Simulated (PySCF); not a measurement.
# CeH12O6 (+3): ligand-field states

What do calculations give for the ligand-field states of CeH12O6 (+3)?

Programs: PySCF 2.14.0, with routines of our own; each step states its level. All values are computed. Atoms count from 0.

## (1) The starting structure

19 atoms, charge 3, states of the metal's open shell are computed; geometry from: model geometry, bond lengths from ionic radii.

## (2) Ligand-field states: state-averaged CASSCF

What the job is given:

```
{"job": {"kind": "lf", "basis": {"metal": "x2c-TZVPall", "ligand": "x2c-SVPall"}, "nevpt": true}, "charge": 3, "metal": "Ce", "open_shell": "f1"}
Ce     0.000000     0.000000     0.000000
O      0.000000     0.000000     2.410000
H      0.775000     0.000000     2.985000
H     -0.775000     0.000000     2.985000
O      0.000000     0.000000    -2.410000
H      0.775000     0.000000    -2.985000
H     -0.775000     0.000000    -2.985000
O      2.410000     0.000000     0.000000
H      2.985000     0.775000     0.000000
H      2.985000    -0.775000     0.000000
O     -2.410000     0.000000     0.000000
H     -2.985000     0.775000     0.000000
H     -2.985000    -0.775000     0.000000
O      0.000000     2.410000     0.000000
H      0.000000     2.985000     0.775000
H      0.000000     2.985000    -0.775000
O     -0.000000    -2.410000     0.000000
H     -0.000000    -2.985000     0.775000
H     -0.000000    -2.985000    -0.775000
```

Level: state-averaged CASSCF of the metal f shell, SC-NEVPT2 on the averaged canonical orbitals, state-interaction spin-orbit coupling.

Run with:

```
> OMP_NUM_THREADS=1 python lf_run.py task.json out
```

One launch serves the whole session: the jobs run in the order shown.

Log:

```text
basis functions 248, electrons 115, active (1e, 7o)
stage 1: DIIS on the effective Fock matrix, level shift 0.30
cycle   1  E = -9308.0711339447  dE = -9.308e+03  max|g| = 2.511e+00
cycle   2  E = -9311.6139269394  dE = -3.543e+00  max|g| = 1.146e+00
cycle   3  E = -9312.0156393320  dE = -4.017e-01  max|g| = 4.223e-01
cycle   4  E = -9312.1199894413  dE = -1.044e-01  max|g| = 9.838e-02
cycle   5  E = -9312.1367515690  dE = -1.676e-02  max|g| = 6.728e-02
cycle   6  E = -9312.1407364654  dE = -3.985e-03  max|g| = 3.629e-02
cycle   7  E = -9312.1418115769  dE = -1.075e-03  max|g| = 1.914e-02
cycle   8  E = -9312.1422361814  dE = -4.246e-04  max|g| = 1.061e-02
cycle   9  E = -9312.1423370485  dE = -1.009e-04  max|g| = 5.914e-03
cycle  10  E = -9312.1423731700  dE = -3.612e-05  max|g| = 2.888e-03
cycle  11  E = -9312.1423811280  dE = -7.958e-06  max|g| = 1.397e-03
cycle  12  E = -9312.1423830899  dE = -1.962e-06  max|g| = 6.643e-04
cycle  13  E = -9312.1423835378  dE = -4.479e-07  max|g| = 3.165e-04
cycle  14  E = -9312.1423836563  dE = -1.185e-07  max|g| = 2.160e-04
cycle  15  E = -9312.1423837018  dE = -4.555e-08  max|g| = 1.709e-04
cycle  16  E = -9312.1423837211  dE = -1.928e-08  max|g| = 1.008e-04
cycle  17  E = -9312.1423837288  dE = -7.722e-09  max|g| = 6.006e-05
cycle  18  E = -9312.1423837305  dE = -1.648e-09  max|g| = 4.914e-05
cycle  19  E = -9312.1423837312  dE = -7.658e-10  max|g| = 3.662e-05
cycle  20  E = -9312.1423837316  dE = -3.565e-10  max|g| = 2.894e-05
cycle  21  E = -9312.1423837318  dE = -1.910e-10  max|g| = 2.267e-05
cycle  22  E = -9312.1423837319  dE = -1.091e-10  max|g| = 1.952e-05
cycle  23  E = -9312.1423837320  dE = -8.004e-11  max|g| = 1.550e-05
cycle  24  E = -9312.1423837320  dE = -5.821e-11  max|g| = 1.254e-05
cycle  25  E = -9312.1423837321  dE = -3.820e-11  max|g| = 9.106e-06
converged average energy = -9312.1423837321

 mult deg   label        CASSCF/cm-1   NEVPT2/cm-1
   2   1   2Au                 0.0           0.0
   2   3   2Tu               376.8         373.2
   2   3   2Tu              1439.4        1554.6

spin-orbit levels / cm-1
      0.00  x2  2Au 0.51 2Tu 0.49
    771.81  x4  2Tu 0.62 2Tu 0.38
   2312.92  x2  2Tu 0.51 2Au 0.49
   3094.43  x4  2Tu 0.62 2Tu 0.38
   3676.93  x2  2Tu 1.00
```

Run time: 57 s. Hardware: 1 thread of Arm Neoverse V1, shared host; peak memory 0.74 GiB.

Warnings kept with the result: spin Hamiltonian not valid, low-lying orbital states.

In short:

```tsv
quantity	value
spin-orbit constant ζ	670 cm⁻¹
```

Powder susceptibility:

```tsv
T (K)	χT (cm³ K/mol)	μ(eff)
2	0.157	1.12
5	0.160	1.13
10	0.166	1.15
20	0.176	1.19
30	0.187	1.22
50	0.209	1.29
75	0.236	1.37
100	0.262	1.45
150	0.316	1.59
200	0.370	1.72
250	0.422	1.84
300	0.472	1.94
```

## (3) Ligand-field states: state-averaged CASSCF (loose 0.001)

Settings changed since step 2:

```diff
@@ -1,2 +1,2 @@
-{"job": {"kind": "lf", "basis": {"metal": "x2c-TZVPall", "ligand": "x2c-SVPall"}, "nevpt": true}, "charge": 3, "metal": "Ce", "open_shell": "f1"}
+{"job": {"kind": "lf", "basis": {"metal": "x2c-TZVPall", "ligand": "x2c-SVPall"}, "nevpt": true, "max_cycle": 70, "conv": 0.001}, "charge": 3, "metal": "Ce", "open_shell": "f1"}
 Ce     0.000000     0.000000     0.000000
```

Method: state-averaged CASSCF of the metal f shell, SC-NEVPT2 on the averaged canonical orbitals, state-interaction spin-orbit coupling.

Log:

```text
basis functions 248, electrons 115, active (1e, 7o)
stage 1: DIIS on the effective Fock matrix, level shift 0.30
cycle   1  E = -9308.0711339447  dE = -9.308e+03  max|g| = 2.511e+00
cycle   2  E = -9311.6139269394  dE = -3.543e+00  max|g| = 1.146e+00
cycle   3  E = -9312.0156393320  dE = -4.017e-01  max|g| = 4.223e-01
cycle   4  E = -9312.1199894413  dE = -1.044e-01  max|g| = 9.838e-02
cycle   5  E = -9312.1367515690  dE = -1.676e-02  max|g| = 6.728e-02
cycle   6  E = -9312.1407364654  dE = -3.985e-03  max|g| = 3.629e-02
cycle   7  E = -9312.1418115769  dE = -1.075e-03  max|g| = 1.914e-02
cycle   8  E = -9312.1422361814  dE = -4.246e-04  max|g| = 1.061e-02
cycle   9  E = -9312.1423370485  dE = -1.009e-04  max|g| = 5.914e-03
cycle  10  E = -9312.1423731700  dE = -3.612e-05  max|g| = 2.888e-03
cycle  11  E = -9312.1423811280  dE = -7.958e-06  max|g| = 1.397e-03
converged average energy = -9312.1423811280

 mult deg   label        CASSCF/cm-1   NEVPT2/cm-1
   2   1   2Au                 0.0           0.0
   2   3   2Tu               376.1         372.4
   2   3   2Tu              1437.9        1549.3

spin-orbit levels / cm-1
      0.00  x2  2Au 0.51 2Tu 0.49
    770.07  x4  2Tu 0.61 2Tu 0.39
   2314.27  x2  2Tu 0.51 2Au 0.49
   3092.51  x4  2Tu 0.61 2Tu 0.39
   3672.99  x2  2Tu 1.00
```

It took 37 s on 1 thread of Arm Neoverse V1, shared host; peak memory 0.81 GiB.

These settings were drawn to be risky; the run ended normally, but its values are left out of the summary.

## (4) What came out

| quantity | value |
| --- | --- |
| spin-orbit constant ζ (step 2, state-averaged CASSCF) | 670 cm⁻¹ |
| ground multiplicity, μ(eff) at 300 K (step 2, 6 donors at 2.41 Å) | 2, 1.94 μB |

What this shows: In step 2, χT goes from 0.16 at 2 K to 0.47 cm³ K/mol at 300 K, as higher levels fill or mix in.
